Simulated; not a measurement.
**Co3F: a trial structure relaxed**

Where does Co3F go from the start given, Li3N type (P6/mmm, No. 191)?

Method: DFT PBE, scalar-relativistic, plane waves, PAW.

**1. The system as given**

The structure is hexagonal, space group P6/mmm (No. 191). The conventional cell has a = 3.599 Å, b = 3.599 Å, c = 3.798 Å, α = 90.00°, β = 90.00°, γ = 120.00°. Co (site symmetry 6/mmm) is surrounded by 2 F at 1.90 Å. Co (site symmetry -6m2) has 3 Co at 2.08 Å and 3 F at 2.08 Å as nearest neighbours. Around F (site symmetry 6/mmm) lie 8 Co at 1.90 to 2.08 Å.

Structure file:

```xyz
4
Lattice="3.5988 0.0000 0.0000 -1.7994 3.1166 0.0000 0.0000 0.0000 3.7982" Properties=species:S:1:pos:R:3 pbc="T T T"
Co    0.0000    0.0000    1.8991
Co    0.0000    2.0778    0.0000
Co    1.7994    1.0389    0.0000
F     0.0000    0.0000    0.0000
```

This is candidate A: Li3N type (P6/mmm, No. 191).

**2. Quick check of gap, pressure and forces (candidate A)**

input.yaml reads:

```yaml
crystal:
  lattice:
    - [3.5987941757, 0.0, 0.0]
    - [-1.7993970879, 3.1166471792, 0.0]
    - [0.0, 0.0, 3.7981538018]
  atoms:
    - { symbol: Co, position: [0.0, 0.0, 0.5], spin: 3.0 }
    - { symbol: Co, position: [0.3333333333, 0.6666666667, 0.0], spin: 3.0 }
    - { symbol: Co, position: [0.6666666667, 0.3333333333, 0.0], spin: 3.0 }
    - { symbol: F, position: [0.0, 0.0, 0.0] }
basis:
  ecutwfc: 420
kpoints:
  mp_grid: { grid: [6, 6, 6] }
hamiltonian:
  xc: pbe
scf:
  occupations: { method: gaussian, width: 0.1 }
  lower_state_search: "off"
output:
  forces: true
  stress: true
  eigenvalues: true
  populations: true
magnetization:
  spin_polarized: true
```

Run with:

```
> dft run input.yaml --threads 1 --pin off --max-ram 2560MiB --backend cpu --events-out ev --progress --plain --runs-dir out
```

Output, shortened:

```text
[...]
SCF converged after 18 iterations
Magnetization: 5.3824 μB (31.6912 up, 26.3088 down)
Absolute magnetization: 5.6849 μB (∫|ρ↑−ρ↓|, with the PAW one-centre terms)
Spin contamination: 0.0749 ħ² per cell (⟨S²⟩ above its minimum at these occupations)
Per-site moments (μB) at R_I (Å): [(1.6717968166320323, 0.78336922162125), (1.7486731068307504, 0.8570779742728057), (1.74867310683075, 0.8570779742728057), (0.0953031891871975, 0.78336922162125)]
Free energy (F): -16179.419095 eV
[...]
E sigma→0 (E₀):  -16179.410917 eV
Entropy (-TS):   -0.016357 eV (-4.089 meV/atom)
Fermi energy:    16.446504 eV
[...]
--- Forces (eV/Å), atoms counted from 1 ---
  atom   1  Co    -0.00000000     0.00000000     0.00000000
  atom   2  Co    -0.00000000    -0.00000000     0.00000000
  atom   3  Co     0.00000000     0.00000000     0.00000000
  atom   4  F     -0.00000000    -0.00000000     0.00000000
[...]
--- Stress (GPa, compression-positive) ---
       61.192294       0.000000       0.000000
        0.000000      61.192294       0.000000
        0.000000       0.000000      21.886614
  P = ⅓ Tr σ = 48.0904 GPa (480.904 kbar)
--- Band table (eV; the first three rows and the last of 56) ---
[...]
--- Löwdin populations: 4 sites ---
  site symbol       q [e]    m [muB]
     0     Co     16.6162     1.7872
     1     Co     16.6777     1.8009
     2     Co     16.6777     1.8009
     3      F      7.5102     0.1275
  spilling = 0.008934 (of n_electrons = 58.000000)
```

It took 5 s on 1 thread of Intel Xeon 6975P-C (Granite Rapids), shared host; peak memory 0.4 GiB.

By site:

```tsv
atom	moment in the atom's sphere (μB)	Löwdin electrons
Co1	1.67	16.62
Co2	1.75	16.68
Co3	1.75	16.68
F4	0.10	7.51
```

The Löwdin counts miss 0.52 of the 58 electrons, which the atomic orbitals do not span, so they are no charges.

The probe gives pressure 48.1 GPa, largest force 0.00 eV/Å, gap on this mesh none (metal). Stress or forces are large, so a loose relaxation on a coarse mesh comes first.

**3. Coarse relaxation (candidate A)**

input.yaml reads:

```yaml
crystal:
  lattice:
    - [3.5987941757, 0.0, 0.0]
    - [-1.7993970879, 3.1166471792, 0.0]
    - [0.0, 0.0, 3.7981538018]
  atoms:
    - { symbol: Co, position: [0.0, 0.0, 0.5], spin: 1.84 }
    - { symbol: Co, position: [0.3333333333, 0.6666666667, 0.0], spin: 1.92 }
    - { symbol: Co, position: [0.6666666667, 0.3333333333, 0.0], spin: 1.92 }
    - { symbol: F, position: [0.0, 0.0, 0.0] }
basis:
  ecutwfc: 420
kpoints:
  mp_grid: { grid: [6, 6, 4] }
hamiltonian:
  xc: pbe
scf:
  occupations: { method: gaussian, width: 0.1 }
  lower_state_search: "off"
output:
  forces: true
  stress: true
  eigenvalues: true
  populations: true
magnetization:
  spin_polarized: true
relax:
  adjacent_minimum: "off"
  f_tol: 0.04
  max_steps: 70
  cell: { stress_tol: 0.4 }
```

Run with:

```
> dft run input.yaml --threads 1 --pin off --max-ram 2560MiB --backend cpu --events-out ev --progress --plain --runs-dir out
```

Output:

```text
Warning: RAYON_NUM_THREADS=1 ignored (pool sized by the plan → 1); use --threads N
Engine: dft, x86_64-unknown-linux-gnu
Pseudopotentials: kind: paw
Pseudopotential: Co, paw, valence charge 17, recommended cutoff 420 eV (normal), Co.paw
Pseudopotential: F, paw, valence charge 7, recommended cutoff 420 eV (normal), F.paw
Functional definition: PBE
  parameter kappa = 0.804
  parameter beta = 0.06672455060314922
  exchange = pbe_x(kappa = kappa, mu = beta*pi^2/3)
  correlation = pbe_c(beta = beta)
Crystal: 4 atoms, lattice volume = 42.601 Å³
Basis set: ecut = 420 eV, 829 PW (Γ), exchange–correlation on 50×50×54 points (8 copies of the dense FFT grid, shifted against one another)
Bands: 39, of which v1, the nominal top of the filled ones, is band 29 counted from 1 (28 counted from 0)
Symmetry: 24 space group operations
Space group: P6/mmm (ITA 191), of the structure as read, at distance tolerance 3.5e-5 Å
Magnetic group: BNS 191.233 (UNI 1463), of the structure as read, at distance tolerance 3.5e-5 Å
k-points: 21 of 144
Non-local potential: Co, projectors of the file, l = 0: 3, l = 1: 2, l = 2: 3, l = 3: 1
Non-local potential: F, projectors of the file, l = 0: 2, l = 1: 2, l = 2: 1
PAW form: soft (Blöchl's): semilocal exchange-correlation on the pseudo side does not see the compensation charge
PAW one-centre angular grid: Co, 590 points (default); XC on 64 Gauss nodes
PAW one-centre angular grid: F, 110 points (default); XC on 64 Gauss nodes
Initial density: superposition of atomic densities (chi_scale 0.1, normalization cell, long waves kept (reshape's long-wave potential 0.06 eV rms))
Starting moments: Σ|m| = 5.68 μB on 3 of 4 sites
Initial wavefunctions: pseudopotential atomic-orbital guess
Functional: x = pbe(κ = 0.804, μ = 0.2195149727645171), c = pbe(β = 0.06672455060314922)
SCF iter   1: F=—  HF=-16201.945270 eV  |F-HF|=—  |Δ(HF+E_count)|=         —  Δρ=4.69e-1 (↑2.79e-1 ↓4.69e-1)  dr2=1.91e2  dr2_m=9.16e0  M=1.450 μB ∫|m|=1.641 μB  β_m=0.30  ethr=3.10e-3  ⟨swp⟩=5.7  Hψ=5707  notcnv=0  defer=21
preconditioner: auto → Kerker (q_TF=auto, 2.872 Å⁻¹)  [metal: Δε(μ)=0.083 eV  Ē_g=11.426 eV  σ=0.100 eV  W_gap=0.40  n_scr=20 (ndim 8)  ℏωp=33.2 eV  f_vac=0.000  D(μ)=3.87/eV (n_scr^D=58)]
spin=Collinear: Kerker preconditioning applied to the charge; magnetization (m = ρ↑ − ρ↓) channel mixes plain (no charge-response kernel on spin).
SCF iter   2: F=—  HF=-16180.933050 eV  |F-HF|=—  |Δ(HF+E_count)|=    2.10e1  Δρ=1.55e-1 (↑7.08e-2 ↓1.55e-1)  dr2=1.14e1  dr2_m=1.10e0  M=4.733 μB ∫|m|=4.793 μB  β_m=0.30  ethr=3.10e-3  ⟨swp⟩=4.0  Hψ=4656  notcnv=0  defer=134
SCF iter   3: F=—  HF=-16181.323554 eV  |F-HF|=—  |Δ(HF+E_count)|=   3.91e-1  Δρ=3.29e-1 (↑8.22e-2 ↓3.29e-1)  dr2=6.46e1  dr2_m=6.60e0  M=4.666 μB ∫|m|=4.777 μB  β_m=0.30  ethr=3.10e-3  ⟨swp⟩=2.8  Hψ=3558  notcnv=0  defer=131
SCF iter   4: F=—  HF=-16179.704069 eV  |F-HF|=—  |Δ(HF+E_count)|=    1.62e0  Δρ=7.12e-2 (↑4.43e-2 ↓7.12e-2)  dr2=1.79e0  dr2_m=8.05e-1  M=4.917 μB ∫|m|=5.064 μB  β_m=0.30  ethr=3.10e-3  ⟨swp⟩=2.5  Hψ=2674  notcnv=0  defer=123
SCF iter   5: F=—  HF=-16179.372263 eV  |F-HF|=—  |Δ(HF+E_count)|=   3.32e-1  Δρ=6.74e-2 (↑3.99e-2 ↓6.74e-2)  dr2=1.26e0  dr2_m=8.55e-1  M=5.032 μB ∫|m|=5.204 μB  β_m=0.30  ethr=3.09e-3  ⟨swp⟩=2.0  Hψ=2575  notcnv=0  defer=123
SCF iter   6: F=—  HF=-16179.352441 eV  |F-HF|=—  |Δ(HF+E_count)|=   1.98e-2  Δρ=4.70e-2 (↑2.53e-2 ↓4.70e-2)  dr2=3.24e-1  dr2_m=4.77e-1  M=5.171 μB ∫|m|=5.366 μB  β_m=1.00  ethr=2.18e-3  ⟨swp⟩=2.4  Hψ=2256  notcnv=0  defer=125
SCF iter   7: F=—  HF=-16179.352818 eV  |F-HF|=—  |Δ(HF+E_count)|=   3.78e-4  Δρ=4.29e-2 (↑1.37e-2 ↓4.29e-2)  dr2=1.26e0  dr2_m=9.81e-2  M=5.183 μB ∫|m|=5.442 μB  β_m=0.30  ethr=5.58e-4  ⟨swp⟩=2.0  Hψ=2186  notcnv=0  defer=120
SCF iter   8: F=—  HF=-16179.344409 eV  |F-HF|=—  |Δ(HF+E_count)|=   8.41e-3  Δρ=1.28e-2 (↑8.09e-3 ↓1.28e-2)  dr2=1.67e-2  dr2_m=3.84e-2  M=5.200 μB ∫|m|=5.476 μB  β_m=0.30  ethr=5.58e-4  ⟨swp⟩=2.0  Hψ=1851  notcnv=0  defer=120
Mixer restart at iter 8: flushing history
spin-set hold released at iteration 8 (site moments contracting): the magnetisation degrees of freedom join the quasi-Newton model from the next iteration; the mixer history was flushed
SCF iter   9: F=—  HF=-16179.373989 eV  |F-HF|=—  |Δ(HF+E_count)|=   2.96e-2  Δρ=8.03e-3 (↑8.03e-3 ↓4.31e-3)  dr2=3.27e-2  dr2_m=9.08e-3  M=5.200 μB ∫|m|=5.491 μB  β_m=0.49  ethr=2.88e-5  ⟨swp⟩=2.5  Hψ=2505  notcnv=0  defer=115
SCF iter  10: F=—  HF=-16179.412243 eV  |F-HF|=—  |Δ(HF+E_count)|=   3.83e-2  Δρ=3.81e-2 (↑5.16e-3 ↓3.81e-2)  dr2=5.86e-1  dr2_m=1.29e-1  M=5.214 μB ∫|m|=5.525 μB  β_m=0.16  ethr=2.88e-5  ⟨swp⟩=2.0  Hψ=2670  notcnv=0  defer=115  recentre
SCF iter  11: F=—  HF=-16179.394743 eV  |F-HF|=—  |Δ(HF+E_count)|=   1.75e-2  Δρ=5.50e-3 (↑4.95e-3 ↓5.50e-3)  dr2=3.04e-3  dr2_m=9.51e-3  M=5.207 μB ∫|m|=5.516 μB  β_m=0.41  ethr=2.88e-5  ⟨swp⟩=2.0  Hψ=2380  notcnv=0  defer=115
SCF iter  12: F=—  HF=-16179.411461 eV  |F-HF|=—  |Δ(HF+E_count)|=   1.67e-2  Δρ=1.77e-3 (↑1.12e-3 ↓1.77e-3)  dr2=1.19e-3  dr2_m=4.83e-4  M=5.223 μB ∫|m|=5.566 μB  β_m=0.47  ethr=5.24e-6  ⟨swp⟩=2.0  Hψ=3115  notcnv=0  defer=115
SCF iter  13: F=—  HF=-16179.412147 eV  |F-HF|=—  |Δ(HF+E_count)|=   6.85e-4  Δρ=1.38e-3 (↑5.52e-4 ↓1.38e-3)  dr2=8.55e-4  dr2_m=9.71e-5  M=5.228 μB ∫|m|=5.572 μB  β_m=0.68  ethr=2.04e-6  ⟨swp⟩=2.2  Hψ=2287  notcnv=0  defer=115
SCF iter  14: F=—  HF=-16179.412274 eV  |F-HF|=—  |Δ(HF+E_count)|=   1.27e-4  Δρ=1.52e-3 (↑3.79e-4 ↓1.52e-3)  dr2=1.17e-3  dr2_m=1.39e-4  M=5.227 μB ∫|m|=5.571 μB  β_m=0.84  ethr=1.47e-6  ⟨swp⟩=1.0  Hψ=1520  notcnv=0  defer=115
SCF iter  15: F=—  HF=-16179.412273 eV  |F-HF|=—  |Δ(HF+E_count)|=   4.11e-7  Δρ=5.19e-4 (↑5.95e-5 ↓5.19e-4)  dr2=1.22e-4  dr2_m=2.26e-5  M=5.228 μB ∫|m|=5.571 μB  β_m=0.92  ethr=1.47e-6  ⟨swp⟩=1.0  Hψ=1518  notcnv=0  defer=115
SCF iter  16: F=—  HF=-16179.412275 eV  |F-HF|=—  |Δ(HF+E_count)|=   1.59e-6  Δρ=5.73e-4 (↑1.13e-4 ↓5.73e-4)  dr2=1.74e-4  dr2_m=2.20e-5  M=5.229 μB ∫|m|=5.570 μB  β_m=0.76  ethr=2.10e-7  ⟨swp⟩=1.0  Hψ=1518  notcnv=0  defer=115
SCF iter  17: F=—  HF=-16179.412264 eV  |F-HF|=—  |Δ(HF+E_count)|=   1.12e-5  Δρ=6.17e-5 (↑1.45e-5 ↓6.17e-5)  dr2=9.16e-7  dr2_m=3.76e-7  M=5.229 μB ∫|m|=5.570 μB  β_m=0.80  ethr=2.10e-7  ⟨swp⟩=1.0  Hψ=1518  notcnv=0  defer=115
SCF iter  18: F=—  HF=-16179.412015 eV  |F-HF|=—  |Δ(HF+E_count)|=   2.49e-4  Δρ=1.29e-4 (↑2.14e-5 ↓1.29e-4)  dr2=7.57e-6  dr2_m=1.36e-6  M=5.229 μB ∫|m|=5.570 μB  β_m=0.80  ethr=1.58e-9  ⟨swp⟩=3.0  Hψ=3016  notcnv=0  defer=115
SCF iter  19: F=—  HF=-16179.412015 eV  |F-HF|=—  |Δ(HF+E_count)|=   9.92e-9  Δρ=9.38e-5 (↑1.34e-5 ↓9.38e-5)  dr2=4.09e-6  dr2_m=7.12e-7  M=5.229 μB ∫|m|=5.570 μB  β_m=0.90  ethr=1.58e-9  ⟨swp⟩=1.1  Hψ=1521  notcnv=0  defer=115
SCF iter  20: F=—  HF=-16179.412015 eV  |F-HF|=—  |Δ(HF+E_count)|=   9.10e-8  Δρ=1.96e-5 (↑4.89e-6 ↓1.96e-5)  dr2=2.16e-7  dr2_m=2.55e-8  M=5.229 μB ∫|m|=5.570 μB  β_m=0.83  ethr=1.58e-9  ⟨swp⟩=2.0  Hψ=1704  notcnv=0  defer=115
SCF iter  21: F=—  HF=-16179.412015 eV  |F-HF|=—  |Δ(HF+E_count)|=   5.49e-9  Δρ=1.41e-5 (↑3.07e-6 ↓1.41e-5)  dr2=1.04e-7  dr2_m=1.32e-8  M=5.229 μB ∫|m|=5.570 μB  β_m=0.86  ethr=1.72e-10  ⟨swp⟩=9.5  Hψ=5812  notcnv=0
SCF iter  22: F=-16179.412015 eV  HF=-16179.412015 eV  |F-HF|=2.23e-8  |Δ(HF+E_count)|=  3.73e-10  Δρ=6.35e-6 (↑3.71e-6 ↓6.35e-6)  dr2=2.18e-8  dr2_m=1.46e-9  M=5.229 μB ∫|m|=5.570 μB  ethr=1.72e-10  ⟨swp⟩=3.5  Hψ=4297  notcnv=0
SCF 1 converged in 22 iterations: F = -16179.412015 eV  dr2 = 2.18e-8
relax step   1: F+E_penalty+E_count = -16179.41201509 eV  Δ(F+E_penalty+E_count) = +0.000e0 eV  max|allowed force component| = 6.476e-17 eV/Å  Δτ_max = 0.0000 Å  P = +47.157 GPa  Ω = 42.601 Å³  (22 SCF iters, dr2 threshold 1.00e-7 eV, accepted)
[... from here on, the SCF cycles and remarks between the steps are left out ...]
relax step   2: F+E_penalty+E_count = -16180.54992115 eV  Δ(F+E_penalty+E_count) = -1.138e0 eV  max|allowed force component| = 2.776e-17 eV/Å  Δτ_max = 0.0000 Å  P = +21.272 GPa  Ω = 47.366 Å³  energy of the carried Pulay correction = -1.143e-2 eV  (16 SCF iters, dr2 threshold 4.00e-7 eV, accepted)
relax step   3: F+E_penalty+E_count = -16180.96287583 eV  Δ(F+E_penalty+E_count) = -4.130e-1 eV  max|allowed force component| = 3.701e-17 eV/Å  Δτ_max = 0.0000 Å  P = +2.717 GPa  Ω = 52.034 Å³  energy of the carried Pulay correction = -2.153e-2 eV  (16 SCF iters, dr2 threshold 4.00e-7 eV, accepted)
relax step   4: F+E_penalty+E_count = -16180.98166949 eV  Δ(F+E_penalty+E_count) = -1.879e-2 eV  max|allowed force component| = 2.139e-17 eV/Å  Δτ_max = 0.0000 Å  P = -0.365 GPa  Ω = 52.839 Å³  energy of the carried Pulay correction = -2.319e-2 eV  (13 SCF iters, dr2 threshold 4.00e-7 eV, accepted)
relax step   5: F+E_penalty+E_count = -16180.98670711 eV  Δ(F+E_penalty+E_count) = -5.038e-3 eV  max|allowed force component| = 2.255e-17 eV/Å  Δτ_max = 0.0000 Å  P = +0.056 GPa  Ω = 52.543 Å³  energy of the carried Pulay correction = -2.262e-2 eV  (12 SCF iters, dr2 threshold 4.00e-7 eV, accepted)
relax step   6: F+E_penalty+E_count = -16181.12737127 eV  Δ(F+E_penalty+E_count) = -1.407e-1 eV  max|allowed force component| = 1.850e-17 eV/Å  Δτ_max = 0.0000 Å  P = +4.910 GPa  Ω = 52.543 Å³  stress off target by 6.32e0 GPa  SCF on the basis re-selected at this cell (its energy is not comparable with the rows above)  (13 SCF iters)
relax step   7: F+E_penalty+E_count = -16181.16202531 eV  Δ(F+E_penalty+E_count) = -3.465e-2 eV  max|allowed force component| = 6.939e-18 eV/Å  Δτ_max = 0.0000 Å  P = +1.727 GPa  Ω = 54.027 Å³  energy of the carried Pulay correction = -3.550e-3 eV  (16 SCF iters, dr2 threshold 4.00e-7 eV, accepted)
relax step   8: F+E_penalty+E_count = -16181.16600659 eV  Δ(F+E_penalty+E_count) = -3.981e-3 eV  max|allowed force component| = 1.388e-17 eV/Å  Δτ_max = 0.0000 Å  P = +0.075 GPa  Ω = 54.918 Å³  energy of the carried Pulay correction = -6.243e-3 eV  (14 SCF iters, dr2 threshold 4.00e-7 eV, accepted)
relax step   9: F+E_penalty+E_count = -16181.17255377 eV  Δ(F+E_penalty+E_count) = -6.547e-3 eV  max|allowed force component| = 1.330e-17 eV/Å  Δτ_max = 0.0000 Å  P = +0.086 GPa  Ω = 54.918 Å³  stress off target by 1.87e-1 GPa  SCF on the basis re-selected at this cell (its energy is not comparable with the rows above)  (10 SCF iters)
basis re-selected at this cell: Δ(F+E_penalty+E_count) = -6.547e-3 eV, ΔP = +0.011 GPa vs the last step (what re-selecting the basis moved, of the pressure what is left beyond the Pulay correction that the steps carried, after the strain that the cell walked since its last selection, with what the two solves' SCF thresholds leave and, on support functions, any second-order correction that the steps lacked; it is no measure of the basis error at this ecutwfc). The dense FFT grid was sized anew with the basis: this SCF ran on 30×30×27 points, the steps before it on 27×27×27, so part of this shift can come from that change (see relax.cell in the input reference). This SCF's stress stands 1.87e-1 GPa from its target on what of the cell is left free (relax.cell.stress_tol is 4.00e-1 GPa) and its largest allowed force component is 1.33e-17 eV/Å (relax.f_tol is 4.00e-2 eV/Å): within both
SCF converged after 10 iterations
Magnetization: 5.6520 μB (31.8260 up, 26.1740 down)
Absolute magnetization: 6.1553 μB (∫|ρ↑−ρ↓|, with the PAW one-centre terms)
Spin contamination: 0.1352 ħ² per cell (⟨S²⟩ above its minimum at these occupations)
Per-site moments (μB) at R_I (Å): [(1.804469991328512, 0.7930466380253733), (1.9197473332441652, 0.9671744748060531), (1.9197473332441655, 0.9671744748060531), (0.051546576834146325, 0.7930466380253733)]
Free energy (F): -16181.172554 eV
Harris-Foulkes:  -16181.172554 eV  (|F-HF|=2.56e-10)
Internal energy: -16181.135200 eV  (E = F + TS)
E sigma→0 (E₀):  -16181.153877 eV
Entropy (-TS):   -0.037354 eV (-9.339 meV/atom)
Fermi energy:    11.738539 eV
--- Per-component energies (eV) ---
  E_band       = -1094.049867
  E_kinetic    = 1555.235081
  E_local      = -11286.915453  (includes V_loc(G=0)·N_el)
  E_nonlocal   = 1466.895552
  E_hartree    = 4718.303539
  E_xc         = -546.466372
  E_vxc        = -703.896039  (∫ρ·V_xc dr)
  E_paw        = -4763.810989  (= ΣΔE_a)
  E_vpaw       = -1561.978323  (= ΣTr[D̂ρ^β])
  E_aug_tail   = 0.002257  (compensation charges beyond the density's cutoff)
  E_ewald      = -7324.378814
  E_smearing   = -0.037354  (= −TS)
  E_closure    = 0.000000  (closes the sum)
  Σ components = -16181.172554   (vs F -16181.172554, Δ=0.00e0)
--- Forces (eV/Å), atoms counted from 1 ---
  atom   1  Co    -0.00000000     0.00000000     0.00000000
  atom   2  Co     0.00000000    -0.00000000     0.00000000
  atom   3  Co    -0.00000000     0.00000000    -0.00000000
  atom   4  F      0.00000000     0.00000000     0.00000000
  max |Σ_I F_I| component: 2.31e-18 eV/Å
--- Stress (GPa, compression-positive) ---
        0.186646      -0.000000      -0.000000
       -0.000000       0.186646      -0.000000
       -0.000000      -0.000000      -0.116124
  P = ⅓ Tr σ = 0.0857 GPa (0.857 kbar)
--- Band table (eV; the first three rows and the last of 42) ---
  k-point 0 ↑: bands = ["-84.4839", "-84.4254", "-84.2197", "-47.8989", "-47.8989", "-47.8836", "-47.6931", "-47.6931", "-47.6854", "-47.6402", "-47.3577", "-47.3577", "-14.8470", "3.2626", "3.3168", "3.3168", "6.1014", "8.4401", "8.7492", "8.7492", "8.8477", "8.8477", "9.1653", "9.1653", "9.6156", "9.6156", "9.7430", "9.8522", "10.1337", "10.1337", "10.3234", "10.3234", "16.1610", "17.5302", "17.5302", "17.6182", "19.7515", "19.7515", "20.1002"]
[... 3 lines left out ...]
--- Relaxed structure (7 steps of the walk, 7 accepted, 2 SCFs on fresh bases) ---
  F+E_penalty+E_count = -16181.17255377 eV   max|allowed force component| = 1.330e-17 eV/Å   (the final SCF, on the basis selected at the relaxed cell)
  cell:  # Å, volume = 54.9185 Å³
    - [4.0610795882371615, 3.2575882243889835e-11, 0.0]
    - [-2.030539794146792, 3.5169980901875415, 0.0]
    - [0.0, 0.0, 3.845074608607871]
  atoms:
    - { symbol: Co, position: [-3.1541631749280026e-34, -2.6681248444839137e-34, 0.49999999999999994] }
    - { symbol: Co, position: [0.3333333333333333, 0.6666666666666666, 0.0] }
    - { symbol: Co, position: [0.6666666666666666, 0.33333333333333326, 0.0] }
    - { symbol: F, position: [-1.0106515386647904e-34, 1.6188984279829479e-34, 0.0] }
--- Löwdin populations: 4 sites ---
  site symbol       q [e]    m [muB]
     0     Co     16.5529     1.8917
     1     Co     16.6932     1.9346
     2     Co     16.6932     1.9346
     3      F      7.5474     0.0775
  spilling = 0.008851 (of n_electrons = 58.000000)
```

Wall time 28 s (1 thread of Intel Xeon 6975P-C (Granite Rapids), shared host); peak memory 0.42 GiB.

Step by step:

```csv
step,E - E(step 1) (eV/cell),largest force component (eV/Å),pressure (GPa),volume (Å³)
1,0.0000,0.0000,47.16,42.60
2,-1.1379,0.0000,21.27,47.37
3,-1.5509,0.0000,2.72,52.03
4,-1.5697,0.0000,-0.37,52.84
5,-1.5747,0.0000,0.06,52.54
6,-1.7154,0.0000,4.91,52.54
7,-1.7500,0.0000,1.73,54.03
8,-1.7540,0.0000,0.07,54.92
9,-1.7605,0.0000,0.09,54.92
```

Step 1 is the start. Steps 6, 9 each repeat the geometry before them on a plane-wave basis chosen anew, so the energy can jump there without any move.

|  | before | after | change |
| --- | --- | --- | --- |
| a (Å) | 3.599 | 4.061 | +12.8 % |
| b (Å) | 3.599 | 4.061 | +12.8 % |
| c (Å) | 3.798 | 3.845 | +1.2 % |
| volume (Å³/atom) | 10.65 | 13.73 | +28.9 % |
| shortest distance (Å) | 1.899 | 1.923 | +1.2 % |
| space group (0.01 Å) | P6/mmm | P6/mmm | same |

Forces and stress were held to the start's 24 operations: a distortion of lower symmetry was not tested.

By site:

```tsv
atom	moment in the atom's sphere (μB)	Löwdin electrons
Co1	1.80	16.55
Co2	1.92	16.69
Co3	1.92	16.69
F4	0.05	7.55
```

The Löwdin counts miss 0.51 of the 58 electrons, which the atomic orbitals do not span, so they are no charges.

(Continued in part 2 of 3.)
